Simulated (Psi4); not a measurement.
# PBE0/cc-pVDZ run of C2H5FSi (SMILES F/C=C/[SiH3]), part 2 of 2

Psi4 1.11.

## 3. The doublet cation: energy and forces at UPBE0/cc-pVDZ

Contents of job.json:

```json
{
  "schema_name": "qcschema_input",
  "schema_version": 1,
  "molecule": {
    "schema_name": "qcschema_molecule",
    "schema_version": 2,
    "symbols": ["F", "C", "C", "Si", "H", "H", "H", "H", "H"],
    "geometry": [-2.38086594, 4.46145441, 0.95695731, -1.09282862, 2.5605789, -0.09070685, -0.63627079, 0.41555077, 1.10530081, 1.16048081, -2.16373641, -0.43255831, -0.49926564, 3.02280591, -1.99951921, -1.35323288, 0.22317666, 3.02091618, 3.48408806, -2.76958261, 1.02574334, -0.39060639, -4.50057174, -0.59772037, 1.87555318, -1.33717021, -3.02072721],
    "molecular_charge": 1,
    "molecular_multiplicity": 2,
    "fix_symmetry": "c1",
    "fix_com": true,
    "fix_orientation": true
  },
  "driver": "gradient",
  "model": {
    "method": "pbe0",
    "basis": "cc-pVDZ"
  },
  "keywords": {
    "reference": "uks",
    "puream": true,
    "e_convergence": 1e-09,
    "d_convergence": 1e-08,
    "scf_type": "pk",
    "dft_radial_points": 99,
    "dft_spherical_points": 590,
    "maxiter": 100
  }
}
```

Started as:

```console
$ psi4 --qcschema job.json -n 1 --memory 1600MB
```

stdout:

```text
Psi4 1.11 release

gradient() will perform analytic gradient computation.

   => Loading Basis Set <=

    Name: CC-PVDZ
    Role: ORBITAL
    Keyword: BASIS

         ---------------------------------------------------------
                                   SCF
                              UKS Reference
                        1 Threads,   1525 MiB Core
         ---------------------------------------------------------

  ==> Geometry <==

    Molecular point group: c1
    Full point group: C1

    Geometry (in Bohr), charge = 1, multiplicity = 2:

       Center              X                  Y                   Z               Mass
    ------------   -----------------  -----------------  -----------------  -----------------
         F           -2.380865940000     4.461454410000     0.956957310000    18.998403162730
         C           -1.092828620000     2.560578900000    -0.090706850000    12.000000000000
         C           -0.636270790000     0.415550770000     1.105300810000    12.000000000000
         SI           1.160480810000    -2.163736410000    -0.432558310000    27.976926534650
         H           -0.499265640000     3.022805910000    -1.999519210000     1.007825032230
         H           -1.353232880000     0.223176660000     3.020916180000     1.007825032230
         H            3.484088060000    -2.769582610000     1.025743340000     1.007825032230
         H           -0.390606390000    -4.500571740000    -0.597720370000     1.007825032230
         H            1.875553180000    -1.337170210000    -3.020727210000     1.007825032230

  Running in c1 symmetry.

  Rotational constants: A =      1.11048  B =      0.07261  C =      0.06980 [cm^-1]
  Rotational constants: A =  33291.28824  B =   2176.70112  C =   2092.44166 [MHz]
  Nuclear repulsion =  148.950259487801247

  Charge       = 1
  Multiplicity = 2
  Electrons    = 39
  Nalpha       = 20
  Nbeta        = 19

  ==> Algorithm <==

  SCF Algorithm Type is PK.
  DIIS enabled.
  MOM disabled.
  Fractional occupation disabled.
  Guess Type is SAD.
  Energy threshold   = 1.00e-09
  Density threshold  = 1.00e-08
  Integral threshold = 1.00e-12

  ==> Primary Basis <==

  Basis Set: CC-PVDZ
    Blend: CC-PVDZ
    Number of shells: 41
    Number of basis functions: 85
    Number of Cartesian functions: 89
    Spherical Harmonics?: true
    Max angular momentum: 2

  ==> DFT Potential <==

   => LibXC <=

    Version 7.1.2

   => Composite Functional: PBE0 <=

    PBE0 Hyb-GGA Exchange-Correlation Functional

    Deriv               =              1
    GGA                 =           TRUE
    Meta                =          FALSE

    Exchange Hybrid     =           TRUE
    MP2 Hybrid          =          FALSE

   => Exchange Functionals <=

    0.7500   Perdew, Burke & Ernzerhof

   => Exact (HF) Exchange <=

    0.2500               HF

   => Correlation Functionals <=

    1.0000   Perdew, Burke & Ernzerhof

   => LibXC Density Thresholds  <==

    XC_HYB_GGA_XC_PBEH:  1.00E-15

   => Molecular Quadrature <=

    Radial Scheme          =       TREUTLER
    Pruning Scheme         =           NONE
    Nuclear Scheme         =       TREUTLER

    Blocking Scheme        =         OCTREE
    BS radius alpha        =              1
    Pruning alpha          =              1
    Radial Points          =             99
    Spherical Points       =            590
    Total Points           =         499025
    Total Blocks           =           3520
    Max Points             =            256
    Max Functions          =             85
    Weights Tolerance      =       1.00E-15

  ==> Integral Setup <==

  Using in-core PK algorithm.
   Calculation information:
      Number of atoms:                   9
      Number of AO shells:              41
      Number of primitives:            141
      Number of atomic orbitals:        89
      Number of basis functions:        85

      Integral cutoff                 1.00e-12
      Number of threads:                 1

  Performing in-core PK
  Using 13362680 doubles for integral storage.
  We computed 348167 shell quartets total.
  Whereas there are 371091 unique shell quartets.

  ==> DiskJK: Disk-Based J/K Matrices <==

    J tasked:                  Yes
    K tasked:                  Yes
    wK tasked:                  No
    Memory [MiB]:              398
    Schwarz Cutoff:          1E-12

  Cached 50.0% of DFT collocation blocks in 0.516 [GiB].

  Minimum eigenvalue in the overlap matrix is 2.8058048840E-03.
  Reciprocal condition number of the overlap matrix is 5.8972964900E-04.
    Using symmetric orthogonalization.

  ==> Pre-Iterations <==

  SCF Guess: Superposition of Atomic Densities via on-the-fly atomic UHF (no occupation information).

   -------------------------
    Irrep   Nso     Nmo
   -------------------------
     A         85      85
   -------------------------
    Total      85      85
   -------------------------

  ==> Iterations <==

                        Total Energy        Delta E     RMS |[F,P]|

   @UKS iter SAD:  -467.70999579033713   -4.67710e+02   0.00000e+00
   @UKS iter   1:  -467.75090950993314   -4.09137e-02   4.71464e-03 DIIS/ADIIS
   @UKS iter   2:  -467.69439040625053    5.65191e-02   6.00756e-03 DIIS/ADIIS
   @UKS iter   3:  -467.83843224966517   -1.44042e-01   9.80802e-04 DIIS/ADIIS
   @UKS iter   4:  -467.84056553567700   -2.13329e-03   5.41967e-04 DIIS/ADIIS
   @UKS iter   5:  -467.84129419879537   -7.28663e-04   1.40453e-04 DIIS/ADIIS
   @UKS iter   6:  -467.84140332381736   -1.09125e-04   3.46050e-05 DIIS
   @UKS iter   7:  -467.84141357737280   -1.02536e-05   2.73478e-05 DIIS
   @UKS iter   8:  -467.84141841951174   -4.84214e-06   6.25452e-06 DIIS
   @UKS iter   9:  -467.84141889396278   -4.74451e-07   2.49683e-06 DIIS
   @UKS iter  10:  -467.84141897676534   -8.28026e-08   6.25477e-07 DIIS
   @UKS iter  11:  -467.84141898206667   -5.30133e-09   2.86241e-07 DIIS
   @UKS iter  12:  -467.84141898279825   -7.31575e-10   5.34428e-08 DIIS
   @UKS iter  13:  -467.84141898282849   -3.02407e-11   2.43346e-08 DIIS
   @UKS iter  14:  -467.84141898283161   -3.12639e-12   1.07205e-08 DIIS
   @UKS iter  15:  -467.84141898283315   -1.53477e-12   1.83216e-09 DIIS
  Energy and wave function converged.

  ==> Post-Iterations <==

   Electrons on quadrature grid:
      Nalpha   =   19.9999997401 ; deviation = -2.599e-07
      Nbeta    =   18.9999997303 ; deviation = -2.697e-07
      Ntotal   =   38.9999994705 ; deviation = -5.295e-07

   @Spin Contamination Metric:   4.026691105E-03
   @S^2 Expected:                7.500000000E-01
   @S^2 Observed:                7.540266911E-01
   @S   Expected:                5.000000000E-01
   @S   Observed:                5.000000000E-01

    Orbital Energies [Eh]
    ---------------------

    Alpha Occupied:

       1A    -66.477041     2A    -25.076414     3A    -10.625777
       4A    -10.531872     5A     -5.551557     6A     -3.886077
       7A     -3.884798     8A     -3.883860     9A     -1.534389
      10A     -1.102355    11A     -0.895501    12A     -0.820019
      13A     -0.788198    14A     -0.757579    15A     -0.732934
      16A     -0.650123    17A     -0.611742    18A     -0.607166
      19A     -0.558488    20A     -0.555213

    Alpha Virtual:

      21A     -0.280492    22A     -0.153148    23A     -0.144740
      24A     -0.120138    25A     -0.118671    26A     -0.099859
      27A     -0.070575    28A     -0.031797    29A      0.068932
      30A      0.092101    31A      0.118776    32A      0.134498
      33A      0.144061    34A      0.154559    35A      0.197311
      36A      0.224954    37A      0.249236    38A      0.261952
      39A      0.297192    40A      0.320821    41A      0.345058
      42A      0.359481    43A      0.433962    44A      0.437406
      45A      0.509263    46A      0.603341    47A      0.616661
      48A      0.650775    49A      0.671489    50A      0.704064
      51A      0.723659    52A      0.765866    53A      0.839623
      54A      0.941806    55A      0.977402    56A      1.036327
      57A      1.084195    58A      1.099235    59A      1.145095
      60A      1.220233    61A      1.231553    62A      1.282878
      63A      1.335461    64A      1.335782    65A      1.376450
      66A      1.394399    67A      1.445617    68A      1.473261
      69A      1.597486    70A      1.602080    71A      1.663632
      72A      1.681544    73A      1.713283    74A      1.812418
      75A      1.816454    76A      1.872929    77A      1.936403
      78A      2.111121    79A      2.320264    80A      2.485202
      81A      3.317391    82A      3.337708    83A      3.510138
      84A      3.706726    85A      3.877139

    Beta Occupied:

       1A    -66.477181     2A    -25.071363     3A    -10.620500
       4A    -10.524738     5A     -5.551792     6A     -3.886486
       7A     -3.884660     8A     -3.884152     9A     -1.523289
      10A     -1.072364    11A     -0.885593    12A     -0.814727
      13A     -0.780818    14A     -0.726642    15A     -0.719451
      16A     -0.644998    17A     -0.601490    18A     -0.563127
      19A     -0.554357

    Beta Virtual:

      20A     -0.447290    21A     -0.230977    22A     -0.150083
      23A     -0.141157    24A     -0.115373    25A     -0.111155
      26A     -0.094185    27A     -0.065330    28A     -0.027588
      29A      0.071971    30A      0.096468    31A      0.120549
      32A      0.141306    33A      0.152580    34A      0.166144
      35A      0.205659    36A      0.239258    37A      0.252371
      38A      0.264074    39A      0.310815    40A      0.326190
      41A      0.366924    42A      0.373568    43A      0.437768
      44A      0.444126    45A      0.514427    46A      0.617678
      47A      0.623441    48A      0.669099    49A      0.678681
      50A      0.707359    51A      0.744966    52A      0.788689
      53A      0.850408    54A      0.961829    55A      0.982046
      56A      1.046969    57A      1.099703    58A      1.107313
      59A      1.155247    60A      1.229805    61A      1.242339
      62A      1.288640    63A      1.344076    64A      1.350747
      65A      1.381842    66A      1.400766    67A      1.454559
      68A      1.485935    69A      1.609082    70A      1.613550
      71A      1.679160    72A      1.689567    73A      1.731419
      74A      1.816905    75A      1.829893    76A      1.878776
      77A      1.939956    78A      2.115758    79A      2.325208
      80A      2.488448    81A      3.331250    82A      3.352596
      83A      3.524814    84A      3.709468    85A      3.883064

    Final Occupation by Irrep:
              A
    DOCC [    19 ]
    SOCC [     1 ]
    NA   [    20 ]
    NB   [    19 ]

  @UKS Final Energy:  -467.84141898283315

   => Energetics <=

    Nuclear Repulsion Energy =            148.9502594878012474
    One-Electron Energy =                -931.8871379831832655
    Two-Electron Energy =                 347.9694251539012839
    DFT Exchange-Correlation Energy =     -32.8739656413524770
    Empirical Dispersion Energy =           0.0000000000000000
    VV10 Nonlocal Energy =                  0.0000000000000000
    Total Energy =                       -467.8414189828331473

  UHF NO Occupations:
  HONO-2 :   18  A 1.9996891
  HONO-1 :   19  A 1.9990678
  HONO-0 :   20  A 1.0000000
  LUNO+0 :   21  A 0.0009322
  LUNO+1 :   22  A 0.0003109
  LUNO+2 :   23  A 0.0002620
  LUNO+3 :   24  A 0.0002150

Computation Completed

Properties will be evaluated at   0.000000,   0.000000,   0.000000 [a0]

Properties computed using the SCF density matrix

 Multipole Moments:

 ------------------------------------------------------------------------------------
     Multipole            Electronic (a.u.)      Nuclear  (a.u.)        Total (a.u.)
 ------------------------------------------------------------------------------------

 L = 1.  Multiply by 2.5417464519 to convert [e a0] to [Debye]
 Dipole X            :         12.2893795          -12.4391223           -0.1497428
 Dipole Y            :        -22.1135825           22.3562160            0.2426334
 Dipole Z            :         -6.9437913            7.0730559            0.1292646
 Magnitude           :                                                    0.3130547

 ------------------------------------------------------------------------------------

	total time  =         33 seconds =       0.55 minutes

         ------------------------------------------------------------
                                   SCF GRAD
         ------------------------------------------------------------

  ==> Geometry <==

    Molecular point group: c1
    Full point group: C1

    Geometry (in Bohr), charge = 1, multiplicity = 2:

       Center              X                  Y                   Z               Mass
    ------------   -----------------  -----------------  -----------------  -----------------
         F           -2.380865940000     4.461454410000     0.956957310000    18.998403162730
         C           -1.092828620000     2.560578900000    -0.090706850000    12.000000000000
         C           -0.636270790000     0.415550770000     1.105300810000    12.000000000000
         SI           1.160480810000    -2.163736410000    -0.432558310000    27.976926534650
         H           -0.499265640000     3.022805910000    -1.999519210000     1.007825032230
         H           -1.353232880000     0.223176660000     3.020916180000     1.007825032230
         H            3.484088060000    -2.769582610000     1.025743340000     1.007825032230
         H           -0.390606390000    -4.500571740000    -0.597720370000     1.007825032230
         H            1.875553180000    -1.337170210000    -3.020727210000     1.007825032230

  Nuclear repulsion =  148.950259487801247

  ==> Basis Set <==

  Basis Set: CC-PVDZ
    Blend: CC-PVDZ
    Number of shells: 41
    Number of basis functions: 85
    Number of Cartesian functions: 89
    Spherical Harmonics?: true
    Max angular momentum: 2

  ==> DirectJKGrad: Integral-Direct SCF Gradients <==

    Gradient:                    1
    J tasked:                  Yes
    K tasked:                  Yes
    wK tasked:                  No
    Integrals threads:           1
    Schwarz Cutoff:          1E-12

  ==> DFT Potential <==

   => LibXC <=

    Version 7.1.2

   => Composite Functional: PBE0 <=

    PBE0 Hyb-GGA Exchange-Correlation Functional

    Deriv               =              1
    GGA                 =           TRUE
    Meta                =          FALSE

    Exchange Hybrid     =           TRUE
    MP2 Hybrid          =          FALSE

   => Exchange Functionals <=

    0.7500   Perdew, Burke & Ernzerhof

   => Exact (HF) Exchange <=

    0.2500               HF

   => Correlation Functionals <=

    1.0000   Perdew, Burke & Ernzerhof

   => LibXC Density Thresholds  <==

    XC_HYB_GGA_XC_PBEH:  1.00E-15

   => Molecular Quadrature <=

    Radial Scheme          =       TREUTLER
    Pruning Scheme         =           NONE
    Nuclear Scheme         =       TREUTLER

    Blocking Scheme        =         OCTREE
    BS radius alpha        =              1
    Pruning alpha          =              1
    Radial Points          =             99
    Spherical Points       =            590
    Total Points           =         499025
    Total Blocks           =           3520
    Max Points             =            256
    Max Functions          =             85
    Weights Tolerance      =       1.00E-15

  -Total Gradient:
     Atom            X                  Y                   Z
    ------   -----------------  -----------------  -----------------
       1       -0.022658734578     0.037575632645     0.014014799477
       2        0.037944629787    -0.104460372168     0.020797621337
       3       -0.008623825362     0.058687060293    -0.041980911550
       4       -0.014289298975     0.011864851726     0.021550843241
       5       -0.002110165533    -0.002609066362     0.007808521134
       6        0.003231328525     0.000661791887    -0.008406855393
       7       -0.002799367481    -0.001262508616    -0.009353019705
       8        0.007771382082     0.003440288271    -0.004917525029
       9        0.001538669652    -0.003904799982     0.000483080817

	total time  =         14 seconds =       0.23 minutes

    Psi4 run time: 0:00:47.58
```

It took 49 s on 1 thread of Intel Xeon Platinum 8559C (Emerald Rapids), shared host; peak memory 0.97 GiB.

## 4. Summary of results

What follows sums up all 2 parts.

At PBE0/cc-pVDZ:

```
                                          quantity          value
                     singlet C2H5FSi: total energy  -468.20687 Eh
                    singlet C2H5FSi: dipole moment         0.54 D
                      singlet C2H5FSi: HOMO energy       -7.68 eV
                      singlet C2H5FSi: LUMO energy       -0.01 eV
                    singlet C2H5FSi: HOMO–LUMO gap        7.67 eV
                      doublet cation: total energy  -467.84142 Eh
doublet cation: HOMO energy (highest over α and β)      -15.08 eV
 doublet cation: LUMO energy (lowest over α and β)      -12.17 eV
                              doublet cation: ⟨S²⟩          0.754
          doublet cation: largest force on an atom     5.814 eV/Å
vertical ionisation energy (to the doublet cation)       9.944 eV
```

The vertical ionisation energy comes to 9.94 eV (229 kcal/mol). −ε(HOMO) before ionisation, 7.68 eV, is 2.26 eV below this ionisation energy.
